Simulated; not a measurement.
# TaP4S6Cl5: the cost of one run

Computed with an electronic-structure code (DFT, PBE, plane-wave PAW, default files, scalar-relativistic, as far as a step names no other, unless a step's input says otherwise).

## 1. Starting point

It takes space group P-1 (No. 2, triclinic). Conventional cell: a = 7.253 Å, b = 11.557 Å, c = 12.224 Å, α = 102.17°, β = 95.85°, γ = 104.02°. Ta (site symmetry 1) has 5 Cl at 2.29 to 2.36 Å as nearest neighbours. P (site symmetry 1) has 4 S at 1.98 to 2.10 Å as nearest neighbours. Around P (site symmetry 1) lie 2 S at 2.12 to 2.14 Å and 1 P at 2.34 Å. P (site symmetry 1) has 2 S at 2.13 Å and 1 P at 2.34 Å as nearest neighbours. Around P (site symmetry 1) lie 3 S at 2.11 to 2.18 Å. Around S (site symmetry 1) lie 2 P at 2.09 to 2.18 Å. Around S (site symmetry 1) lie 2 P at 2.11 to 2.12 Å. Around S (site symmetry 1) lie 2 P at 2.10 to 2.13 Å. Only part of the 16 independent sites is listed.

Structure file:

```cif
data_structure
_symmetry_space_group_name_H-M 'P 1'
_symmetry_Int_Tables_number 1
_cell_length_a 7.2533
_cell_length_b 11.5570
_cell_length_c 12.2244
_cell_angle_alpha 102.174
_cell_angle_beta 95.849
_cell_angle_gamma 104.016
_cell_volume 959.13
loop_
_atom_site_label
_atom_site_type_symbol
_atom_site_fract_x
_atom_site_fract_y
_atom_site_fract_z
_atom_site_occupancy
Ta1 Ta 0.48326 0.73583 0.85179 1
Ta2 Ta 0.51674 0.26417 0.14822 1
P1 P 0.95558 0.57549 0.28694 1
P2 P 0.25183 0.82607 0.44731 1
P3 P 0.94379 0.80058 0.49619 1
P4 P 0.04442 0.42451 0.71306 1
P5 P 0.05621 0.19942 0.50381 1
P6 P 0.74817 0.17393 0.55269 1
P7 P 0.05271 0.13551 0.76360 1
P8 P 0.94729 0.86449 0.23640 1
S1 S 0.11120 0.33242 0.83539 1
S2 S 0.23623 0.92407 0.31964 1
S3 S 0.18301 0.39145 0.57140 1
S4 S 0.75332 0.35595 0.63910 1
S5 S 0.24668 0.64406 0.36090 1
S6 S 0.76377 0.07593 0.68036 1
S7 S 0.90489 0.39832 0.21419 1
S8 S 0.81700 0.60855 0.42860 1
S9 S 0.09512 0.60168 0.78581 1
S10 S 0.19074 0.11721 0.61863 1
S11 S 0.80926 0.88279 0.38137 1
S12 S 0.88880 0.66758 0.16461 1
Cl1 Cl 0.44478 0.44711 0.13723 1
Cl2 Cl 0.21063 0.13777 0.09295 1
Cl3 Cl 0.55522 0.55289 0.86277 1
Cl4 Cl 0.67250 0.11484 0.17792 1
Cl5 Cl 0.50906 0.69207 0.65729 1
Cl6 Cl 0.40577 0.75941 0.03450 1
Cl7 Cl 0.49094 0.30793 0.34271 1
Cl8 Cl 0.59423 0.24059 0.96550 1
Cl9 Cl 0.32750 0.88516 0.82208 1
Cl10 Cl 0.78937 0.86223 0.90705 1
```

## 2. First run, atoms as given

Contents of input.yaml:

```yaml
crystal:
  lattice:
    - [7.253301, 0.0, 0.0]
    - [-2.799097, 11.212944, 0.0]
    - [-1.245747, -2.968078, 11.792987]
  atoms:
    - { symbol: Ta, position: [0.483261, 0.73583, 0.851785] }
    - { symbol: Ta, position: [0.516739, 0.26417, 0.148215] }
    - { symbol: P, position: [0.955576, 0.575494, 0.28694] }
    - { symbol: P, position: [0.25183, 0.826068, 0.447313] }
    - { symbol: P, position: [0.943787, 0.800582, 0.496191] }
    - { symbol: P, position: [0.044424, 0.424506, 0.71306] }
    - { symbol: P, position: [0.056213, 0.199418, 0.503809] }
    - { symbol: P, position: [0.74817, 0.173932, 0.552687] }
    - { symbol: P, position: [0.052715, 0.135512, 0.763603] }
    - { symbol: P, position: [0.947285, 0.864488, 0.236397] }
    - { symbol: S, position: [0.1112, 0.332422, 0.835389] }
    - { symbol: S, position: [0.236234, 0.924066, 0.319643] }
    - { symbol: S, position: [0.183005, 0.391448, 0.571401] }
    - { symbol: S, position: [0.753319, 0.355945, 0.639102] }
    - { symbol: S, position: [0.246681, 0.644055, 0.360898] }
    - { symbol: S, position: [0.763766, 0.075934, 0.680357] }
    - { symbol: S, position: [0.904885, 0.398317, 0.214189] }
    - { symbol: S, position: [0.816995, 0.608552, 0.428599] }
    - { symbol: S, position: [0.095115, 0.601683, 0.785811] }
    - { symbol: S, position: [0.190736, 0.117211, 0.618634] }
    - { symbol: S, position: [0.809264, 0.882789, 0.381366] }
    - { symbol: S, position: [0.8888, 0.667578, 0.164611] }
    - { symbol: Cl, position: [0.444778, 0.447106, 0.137226] }
    - { symbol: Cl, position: [0.21063, 0.137772, 0.092946] }
    - { symbol: Cl, position: [0.555222, 0.552894, 0.862774] }
    - { symbol: Cl, position: [0.672497, 0.11484, 0.177924] }
    - { symbol: Cl, position: [0.509058, 0.692068, 0.657291] }
    - { symbol: Cl, position: [0.405775, 0.759412, 0.034502] }
    - { symbol: Cl, position: [0.490942, 0.307932, 0.342709] }
    - { symbol: Cl, position: [0.594225, 0.240588, 0.965498] }
    - { symbol: Cl, position: [0.327503, 0.88516, 0.822076] }
    - { symbol: Cl, position: [0.78937, 0.862228, 0.907054] }
kpoints:
  mp_grid: { grid: [4, 3, 3] }
scf:
  occupations: { method: fermi_dirac, width: 0.02 }
hamiltonian:
  xc: pbe
  pseudopotentials: { kind: paw }
output:
  forces: true
  stress: true
  populations: true
  efg:
    quadrupole_moments_barn: { Ta: 3.17, S: -0.0694, Cl: -0.08112 }
    contact_densities: true
```

Launch:

```bash
$ dft run input.yaml --threads 1 --pin off --max-ram 3072MiB --backend cpu --events-out ev --progress --plain --runs-dir out
```

Q: Estimate wall time and peak memory on 1 thread of an x86-64 CPU, shared host.

About 3 min, with a peak of 2.3 GiB.
